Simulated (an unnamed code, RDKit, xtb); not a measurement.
# CH6ClSi2: from the formula to a structure, part 2 of 2

Only the formula CH6ClSi2 is given (odd number of electrons). Aim: find the structure of lowest free energy at 298.15 K, then its properties.

xtb, the unnamed code and PySCF; isolated molecules. The steps go on from the part before.

## (10) c734 at MP2/def2-TZVPP

input.yaml reads:

```yaml
crystal:
  periodic: [false, false, false]
  atoms:
    - {symbol: C, position_ang: [0.021399, 1.044135, -1.526783]}
    - {symbol: Cl, position_ang: [-0.859137, 1.092144, 1.559061]}
    - {symbol: Si, position_ang: [-0.309527, -2.132750, 0.042145]}
    - {symbol: Si, position_ang: [0.286471, 0.132820, 0.093919]}
    - {symbol: H, position_ang: [-1.040842, 1.035227, -1.806168]}
    - {symbol: H, position_ang: [-1.747852, -2.316058, -0.325732]}
    - {symbol: H, position_ang: [-0.061718, -2.741384, 1.380369]}
    - {symbol: H, position_ang: [0.345700, 2.088440, -1.444400]}
    - {symbol: H, position_ang: [0.540809, -2.817233, -0.978313]}
    - {symbol: H, position_ang: [0.598606, 0.563731, -2.326860]}
basis:
  gaussian: {orbitals: def2-TZVPP}
correlation: {method: mp2, frozen_orbitals: {C: 1, Cl: 5, H: 0, Si: 5}}
magnetization: {spin_polarized: true, initial_magnetization: 1}
```

The run is started by

```console
$ dft run input.yaml --threads 2 --pin off --max-ram 4350MiB --events-out events.jsonl --progress --plain --runs-dir runs
```

The log of the run:

```text
Warning: RAYON_NUM_THREADS=2 ignored (pool sized by the plan → 2); use --threads N
Functional definition: HF
  name "HF"
  exchange = exact_x
  correlation = 0
1376 factors; integrals over basis functions are off by at most 1.3e-3 eV
mean field evaluation 1: about -29352.7065 eV, gradient 2.0e1 eV
mean field evaluation 2: about -29352.7126 eV, gradient 2.0e1 eV
mean field evaluation 4: about -29355.5350 eV, gradient 2.6e0 eV
mean field evaluation 8: about -29355.6396 eV, gradient 3.9e-3 eV
mean field -29355.63962316 eV, -1078.7998581839 hartree, gradient 8.2e-6 eV, S^2 0.758956; 0 other end points of the search recorded, 0 dependent functions left out
16 core orbitals not correlated: weight in the atoms' cores, before any rotation towards them, 1.000 or more for the frozen orbitals, at most 0.000 for the correlated occupied ones
reference -29355.63962316 eV, -1078.7998581839 hartree; 13, 12 occupied and 212, 213 virtual orbitals, 1376 factors
second order -16.14693256 eV of doubles, -0.00000000 eV of singles
Total energy: -29371.78655572 eV, -1079.3932470109 hartree
```

Run time: 6 s. Hardware: 2 threads of Intel Xeon 6975P-C (Granite Rapids), shared host; peak memory 0.66 GiB.

## (11) c437a at CCSD(T)/def2-SVP

input.yaml reads:

```yaml
crystal:
  periodic: [false, false, false]
  atoms:
    - {symbol: C, position_ang: [0.300448, -0.275624, 1.517584]}
    - {symbol: Cl, position_ang: [0.386404, -0.314354, -1.684769]}
    - {symbol: Si, position_ang: [-0.779680, -0.597403, 0.023985]}
    - {symbol: Si, position_ang: [-1.666190, -2.751616, -0.082953]}
    - {symbol: H, position_ang: [-0.287828, -0.382291, 2.437941]}
    - {symbol: H, position_ang: [0.707194, 0.742885, 1.480174]}
    - {symbol: H, position_ang: [1.136997, -0.982620, 1.556446]}
    - {symbol: H, position_ang: [-1.885010, 0.401911, -0.039094]}
    - {symbol: H, position_ang: [-2.657307, -3.031614, 1.002223]}
    - {symbol: H, position_ang: [-0.627172, -3.824674, -0.122471]}
basis:
  gaussian: {orbitals: def2-SVP}
total_charge: 0
magnetization: {spin_polarized: true, initial_magnetization: 1}
correlation: {method: ccsd_t, frozen_orbitals: {C: 1, Cl: 5, H: 0, Si: 5}}
scf: {omitted_lower_state_checks: [cluster_reference]}
```

The run is started by

```console
$ dft run input.yaml --threads 2 --pin off --max-ram 4350MiB --events-out events.jsonl --progress --plain --runs-dir runs
```

The log of the run, shortened:

```text
Warning: RAYON_NUM_THREADS=2 ignored (pool sized by the plan → 2); use --threads N
[... 2 set-up lines as earlier in the session ...]
[...]
951 factors; integrals over basis functions are off by at most 1.4e-3 eV
[...]
mean field -29344.55258500 eV, -1078.3924170465 hartree, gradient 1.4e-6 eV, S^2 0.757688; 0 other end points of the search recorded, 0 dependent functions left out
16 core orbitals not correlated: weight in the atoms' cores, before any rotation towards them, 1.000 or more for the frozen orbitals, at most 0.000 for the correlated occupied ones
reference -29344.55258500 eV, -1078.3924170465 hartree; 13, 12 occupied and 69, 70 virtual orbitals, 951 factors
second order -12.42910743 eV of doubles, -0.00000000 eV of singles
cycle   1  -13.64833911 eV  change    -1.2e0 eV  update   8.4e-2
[...]
cycle  10  -14.11916877 eV  change    1.1e-5 eV  update   2.4e-5
perturbative correction -0.36775839 eV, -0.0135148715 hartree
Total energy: -29359.03951215 eV, -1078.9248017999 hartree
Checks for a lower state left out: cluster_reference
```

Run time: 9.9 s. Hardware: 2 threads of Intel Xeon 6975P-C (Granite Rapids), shared host; peak memory 0.66 GiB.

## (12) Putting it together

Energies in kcal/mol from c437a; G adds the thermal terms to the CCSD(T)/def2-SVP + MP2/def2-TZVPP - MP2/def2-SVP energy. The columns left of the relaxed level are at the tight-binding geometries.

```
label             SMILES     spin  GFN2-xTB  HF/STO-3G  r2SCAN-D4/def2-SVP  PBE0-D3(BJ)/pcseg-1  HF/def2-SVP  MP2/def2-SVP  CCSD(T)/def2-SVP + MP2/def2-TZVPP - MP2/def2-SVP    G  share at equilibrium     T1
c437a  C[Si@H]([SiH2])Cl  doublet       0.0        0.0                 0.0                  0.0          0.0           0.0                                               0.0  0.0                76.9 %  0.011
 c734    C[Si]([SiH3])Cl  doublet      -2.8       -6.3                -0.1                 -0.2          1.7           1.4                                               0.7  0.9                17.1 %  0.012
c136a     C[SiH2][SiH]Cl  doublet      -1.2       -5.2                 1.0                  1.0          2.2           2.2                                               1.5  1.8                 3.9 %  0.012
c136b     C[SiH2][SiH]Cl  doublet      -3.1       -2.8                 2.5                  1.4          2.6           2.8                                               2.0  2.1                 2.1 %  0.012
```

Lowest found: c437a, `C[Si@H]([SiH2])Cl`, a doublet of point group C1. Bond lengths: C1–Si3 1.871 Å, Cl2–Si3 2.088 Å, Si3–Si4 2.332 Å, C1–H5 1.097 Å, C1–H6 1.097 Å, C1–H7 1.096 Å, Si3–H8 1.491 Å, Si4–H9 1.496 Å, Si4–H10 1.494 Å. Some angles: C1–Si3–Cl2 107.9°, C1–Si3–Si4 114.5°, Cl2–Si3–Si4 107.5°, C1–Si3–H8 110.3°, Cl2–Si3–H8 106.8°, Si4–Si3–H8 109.6°, Si3–C1–H5 110.1°, Si3–C1–H6 110.3°, Si3–C1–H7 111.0°, Si3–Si4–H9 113.0°.

```xyz
10

C     0.3004   -0.2756    1.5176
Cl    0.3864   -0.3144   -1.6848
Si   -0.7797   -0.5974    0.0240
Si   -1.6662   -2.7516   -0.0830
H    -0.2878   -0.3823    2.4379
H     0.7072    0.7429    1.4802
H     1.1370   -0.9826    1.5564
H    -1.8850    0.4019   -0.0391
H    -2.6573   -3.0316    1.0022
H    -0.6272   -3.8247   -0.1225
```

## (13) Density, orbitals and dipole (PBE0/def2-TZVPD)

Changes to input.yaml since step 11:

```diff
@@ -14,6 +14,9 @@
 basis:
-  gaussian: {orbitals: def2-SVP}
-total_charge: 0
-magnetization: {spin_polarized: true, initial_magnetization: 1}
-correlation: {method: ccsd_t, frozen_orbitals: {C: 1, Cl: 5, H: 0, Si: 5}}
-scf: {omitted_lower_state_checks: [cluster_reference]}
+  gaussian:
+    orbitals: def2-TZVPD
+magnetization:
+  spin_polarized: true
+  initial_magnetization: 1
+hamiltonian:
+  xc: {name: PBE0}
+output: {forces: true, orbitals: {seedname: orbitals}}
```

The run is started by

```console
$ dft run input.yaml --threads 2 --pin off --max-ram 4350MiB --events-out events.jsonl --progress --plain --runs-dir runs
```

The log of the run, shortened:

```text
Warning: RAYON_NUM_THREADS=2 ignored (pool sized by the plan → 2); use --threads N
[... 2 set-up lines as earlier in the session ...]
[...]
1380 factors; their error is unknown
[...]
mean field -29402.31641964 eV, -1080.5151988159 hartree, gradient 2.6e-5 eV, S^2 0.754736; 0 other end points of the search recorded, 0 dependent functions left out
[...]
reference -29402.31646721 eV, -1080.5152005640 hartree; 29, 28 occupied and 194, 195 virtual orbitals, 1380 factors
Total energy: -29402.31646721 eV, -1080.5152005640 hartree
Atom 0 at     0.300448    -0.275624     1.517584 Å, force     0.043010     0.027959     0.056662 eV/Å
Atom 1 at     0.386404    -0.314354    -1.684769 Å, force    -0.153932    -0.045649     0.197563 eV/Å
Atom 2 at    -0.779680    -0.597403     0.023985 Å, force     0.154182     0.104763    -0.108400 eV/Å
Atom 3 at    -1.666190    -2.751616    -0.082953 Å, force     0.013416    -0.039692     0.052735 eV/Å
Atom 4 at    -0.287828    -0.382291     2.437941 Å, force     0.072621     0.012034    -0.116573 eV/Å
Atom 5 at     0.707194     0.742885     1.480174 Å, force    -0.061984    -0.133219    -0.002439 eV/Å
Atom 6 at     1.136997    -0.982620     1.556446 Å, force    -0.117768     0.088219    -0.011798 eV/Å
Atom 7 at    -1.885010     0.401911    -0.039094 Å, force     0.063495    -0.071253    -0.001633 eV/Å
Atom 8 at    -2.657307    -3.031614     1.002223 Å, force     0.061101     0.001592    -0.070959 eV/Å
Atom 9 at    -0.627172    -3.824674    -0.122471 Å, force    -0.074142     0.055246     0.004843 eV/Å
Dipole moment:    -0.066246    -0.016468     0.382408 e Å
```

It took 9.3 s on 2 threads of Intel Xeon 6975P-C (Granite Rapids), shared host; peak memory 0.81 GiB.

## (14) Frequencies after a tight-binding relaxation (GFN2-xTB)

start.xyz reads:

```xyz
10
c437a
C      0.300448    -0.275624     1.517584
Cl     0.386404    -0.314354    -1.684769
Si    -0.779680    -0.597403     0.023985
Si    -1.666190    -2.751616    -0.082953
H     -0.287828    -0.382291     2.437941
H      0.707194     0.742885     1.480174
H      1.136997    -0.982620     1.556446
H     -1.885010     0.401911    -0.039094
H     -2.657307    -3.031614     1.002223
H     -0.627172    -3.824674    -0.122471
```

The run is started by

```console
$ xtb start.xyz --gfn 2 --ohess tight --uhf 1
```

The log of the run, shortened:

```text
* xtb version 6.7.1
[...]
          :  # basis functions                  40          :
[...]
          :  # electrons                        25          :
[...]
          :  Hamiltonian                  GFN2-xTB          :
[...]
          :  net charge                          0          :
          :  unpaired electrons                  1          :
[...]
   *** convergence criteria satisfied after 16 iterations ***
[...]
   *** GEOMETRY OPTIMIZATION CONVERGED AFTER 117 ITERATIONS ***
[...]
   *** convergence criteria satisfied after 3 iterations ***
[...]
         ::                     SUMMARY                     ::
         :::::::::::::::::::::::::::::::::::::::::::::::::::::
         :: total energy             -13.186303328793 Eh    ::
         :: gradient norm              0.000265834146 Eh/a0 ::
         :: HOMO-LUMO gap              2.117718180883 eV    ::
         ::.................................................::
         :: SCC energy               -13.290572886398 Eh    ::
         :: -> isotropic ES            0.026902701326 Eh    ::
         :: -> anisotropic ES         -0.003208196431 Eh    ::
         :: -> anisotropic XC          0.002581668534 Eh    ::
         :: -> dispersion             -0.007175300760 Eh    ::
         :: repulsion energy           0.104269557604 Eh    ::
         :: add. restraining           0.000000000000 Eh    ::
         :: total charge              -0.000000000000 e     ::
         :::::::::::::::::::::::::::::::::::::::::::::::::::::
[...]
        13        1.0000           -0.2901114              -7.8943 (HOMO)
        14                         -0.2122864              -5.7766 (LUMO)
[...]
molecular dipole:
                 x           y           z       tot (Debye)
 q only:       -0.789      -0.546       0.901
   full:       -0.130       0.011       0.750       1.935
molecular quadrupole (traceless):
[...]
          | TOTAL ENERGY              -13.186303328817 Eh   |
          | TOTAL ENTHALPY            -13.116233415683 Eh   |
          | TOTAL FREE ENERGY         -13.158214694913 Eh   |
          | GRADIENT NORM               0.000265809653 Eh/α |
[...]
```

## (15) The cation at the same geometry (PBE0/def2-TZVPD)

input.yaml reads:

```yaml
crystal:
  periodic: [false, false, false]
  atoms:
    - symbol: C
      position_ang: [0.300448, -0.275624, 1.517584]
    - symbol: Cl
      position_ang: [0.386404, -0.314354, -1.684769]
    - symbol: Si
      position_ang: [-0.779680, -0.597403, 0.023985]
    - symbol: Si
      position_ang: [-1.666190, -2.751616, -0.082953]
    - symbol: H
      position_ang: [-0.287828, -0.382291, 2.437941]
    - symbol: H
      position_ang: [0.707194, 0.742885, 1.480174]
    - symbol: H
      position_ang: [1.136997, -0.982620, 1.556446]
    - symbol: H
      position_ang: [-1.885010, 0.401911, -0.039094]
    - symbol: H
      position_ang: [-2.657307, -3.031614, 1.002223]
    - symbol: H
      position_ang: [-0.627172, -3.824674, -0.122471]
basis:
  gaussian:
    orbitals: def2-TZVPD
hamiltonian:
  xc: {name: PBE0}
total_charge: 1
```

The run is started by

```console
$ dft run input.yaml --threads 2 --pin off --max-ram 4350MiB --events-out events.jsonl --progress --plain --runs-dir runs
```

The log of the run:

```text
Warning: RAYON_NUM_THREADS=2 ignored (pool sized by the plan → 2); use --threads N
[... 2 set-up lines as earlier in the session ...]
  parameter a = 0.25
  parameter kappa = 0.804
  parameter beta = 0.06672455060314922
  exchange = (1 - a)*pbe_x(kappa = kappa, mu = beta*pi^2/3) + a*exact_x
  correlation = pbe_c(beta = beta)
1380 factors; their error is unknown
mean field evaluation 1: about -29383.8663 eV, gradient 6.4e1 eV
mean field evaluation 2: about -29347.6230 eV, gradient 1.0e2 eV
mean field evaluation 4: about -29393.6988 eV, gradient 8.0e0 eV
mean field evaluation 8: about -29393.8998 eV, gradient 2.4e-1 eV
mean field evaluation 16: about -29393.9272 eV, gradient 2.4e-4 eV
mean field -29393.92723891 eV, -1080.2069021104 hartree, gradient 2.0e-5 eV, S^2 0.000000; 0 other end points of the search recorded, 0 dependent functions left out
reference -29393.92728378 eV, -1080.2069037593 hartree; 28, 28 occupied and 195, 195 virtual orbitals, 1380 factors
Total energy: -29393.92728378 eV, -1080.2069037593 hartree
```

Run time: 3.3 s. Hardware: 2 threads of Intel Xeon 6975P-C (Granite Rapids), shared host.

Difference from the parent: 8.39 eV. Only this spin of the product was run; a higher spin can lie lower.

## (16) The anion at the same geometry (PBE0/def2-TZVPD)

Changes to input.yaml since step 15:

```diff
@@ -1 +1,4 @@
+basis:
+  gaussian:
+    orbitals: def2-TZVPD
 crystal:
@@ -23,7 +26,6 @@
       position_ang: [-0.627172, -3.824674, -0.122471]
-basis:
-  gaussian:
-    orbitals: def2-TZVPD
+total_charge: -1
 hamiltonian:
   xc: {name: PBE0}
-total_charge: 1
+scf:
+  lower_state_search: off
```

The run is started by

```console
$ dft run input.yaml --threads 2 --pin off --max-ram 4350MiB --events-out events.jsonl --progress --plain --runs-dir runs
```

The log of the run, shortened:

```text
Warning: RAYON_NUM_THREADS=2 ignored (pool sized by the plan → 2); use --threads N
[... 2 set-up lines as earlier in the session ...]
[...]
1380 factors; their error is unknown
[...]
mean field -29403.57137976 eV, -1080.5613177497 hartree, gradient 1.5e-6 eV, S^2 0.000000; 0 other end points of the search recorded, 0 dependent functions left out
reference -29403.57142882 eV, -1080.5613195528 hartree; 29, 29 occupied and 194, 194 virtual orbitals, 1380 factors
Total energy: -29403.57142882 eV, -1080.5613195528 hartree
Checks for a lower state left out: stability, starts, cluster_reference, orbital_swaps, neighbouring_geometries, increment
```

It took 2.4 s on 2 threads of Intel Xeon 6975P-C (Granite Rapids), shared host.

Parent less the species with the added electron: 1.25 eV.

## (17) The quartet at the same geometry (PBE0/def2-TZVPD)

input.yaml reads:

```yaml
crystal:
  periodic: [false, false, false]
  atoms:
    - {symbol: C, position_ang: [0.300448, -0.275624, 1.517584]}
    - {symbol: Cl, position_ang: [0.386404, -0.314354, -1.684769]}
    - {symbol: Si, position_ang: [-0.779680, -0.597403, 0.023985]}
    - {symbol: Si, position_ang: [-1.666190, -2.751616, -0.082953]}
    - {symbol: H, position_ang: [-0.287828, -0.382291, 2.437941]}
    - {symbol: H, position_ang: [0.707194, 0.742885, 1.480174]}
    - {symbol: H, position_ang: [1.136997, -0.982620, 1.556446]}
    - {symbol: H, position_ang: [-1.885010, 0.401911, -0.039094]}
    - {symbol: H, position_ang: [-2.657307, -3.031614, 1.002223]}
    - {symbol: H, position_ang: [-0.627172, -3.824674, -0.122471]}
basis:
  gaussian:
    orbitals: def2-TZVPD
magnetization:
  spin_polarized: true
  initial_magnetization: 3
hamiltonian:
  xc: pbe0
```

The run is started by

```console
$ dft run input.yaml --threads 2 --pin off --max-ram 4350MiB --events-out events.jsonl --progress --plain --runs-dir runs
```

The log of the run, shortened:

```text
Warning: RAYON_NUM_THREADS=2 ignored (pool sized by the plan → 2); use --threads N
[... 7 set-up lines as earlier in the session ...]
1380 factors; their error is unknown
mean field evaluation 1: about -29390.1910 eV, gradient 3.6e1 eV
mean field evaluation 2: about -29377.9581 eV, gradient 5.2e1 eV
mean field evaluation 4: about -29396.5721 eV, gradient 3.5e0 eV
mean field evaluation 8: about -29396.7015 eV, gradient 1.9e-1 eV
mean field evaluation 16: about -29396.7326 eV, gradient 6.7e-3 eV
mean field evaluation 32: about -29396.3047 eV, gradient 2.7e0 eV
mean field -29396.73256862 eV, -1080.3099960757 hartree, gradient 3.1e-5 eV, S^2 3.755685; 4 other end points of the search recorded, 0 dependent functions left out
reference -29396.73261996 eV, -1080.3099979626 hartree; 30, 27 occupied and 193, 196 virtual orbitals, 1380 factors
Total energy: -29396.73261996 eV, -1080.3099979626 hartree
```

It took 13 s on 2 threads of Intel Xeon 6975P-C (Granite Rapids), shared host; peak memory 0.81 GiB.

It lies 5.58 eV above the doublet.

## (18) What came out

The summary covers parts 1 to 2.

| quantity | value |
| --- | --- |
| lowest structure found | C[Si@H]([SiH2])Cl, doublet, C1 |
| next finalist | C[Si]([SiH3])Cl, doublet, 0.9 kcal/mol higher in G |
| share at equilibrium, among the finalists | 76.9 % |
| funnel | 48 starts, 32 minima at GFN2-xTB, 16 screening runs, 6 relaxed, 4 ranked |
| harmonic wavenumbers, lowest and highest (PBE0-D3(BJ)/pcseg-1) | 87 and 3178 cm⁻¹ |
| rotational constants, same geometry | 0.1304, 0.07226, 0.05129 cm⁻¹ |
| dipole moment (PBE0/def2-TZVPD) | 1.87 D |
| HOMO energy (highest over α and β) (PBE0/def2-TZVPD) | -6.37 eV |
| LUMO energy (lowest over α and β) (PBE0/def2-TZVPD) | -2.82 eV |
| vertical ionisation energy (to the singlet cation) | 8.39 eV |
| vertical electron affinity | 1.25 eV |
| vertical quartet less doublet | +5.58 eV |

What this shows: The lowest structure found is `C[Si@H]([SiH2])Cl`. Its margin of 0.9 kcal/mol is inside the likely error of CCSD(T)/def2-SVP + MP2/def2-TZVPP - MP2/def2-SVP with harmonic terms (about 1.5 kcal/mol), so the order of the first two is not settled. HF/def2-SVP and MP2/def2-SVP already put its bonding pattern lowest among the structures in one piece; GFN2-xTB favours the doublet C[SiH2][SiH]Cl; HF/STO-3G, r2SCAN-D4/def2-SVP and PBE0-D3(BJ)/pcseg-1 favour the doublet C[Si]([SiH3])Cl. 3 minima inside the window were never screened. Lowest found is not proven lowest: the search is finite, and each finalist counts with one conformer. Patterns outside the rules of the enumeration were met only by chance.
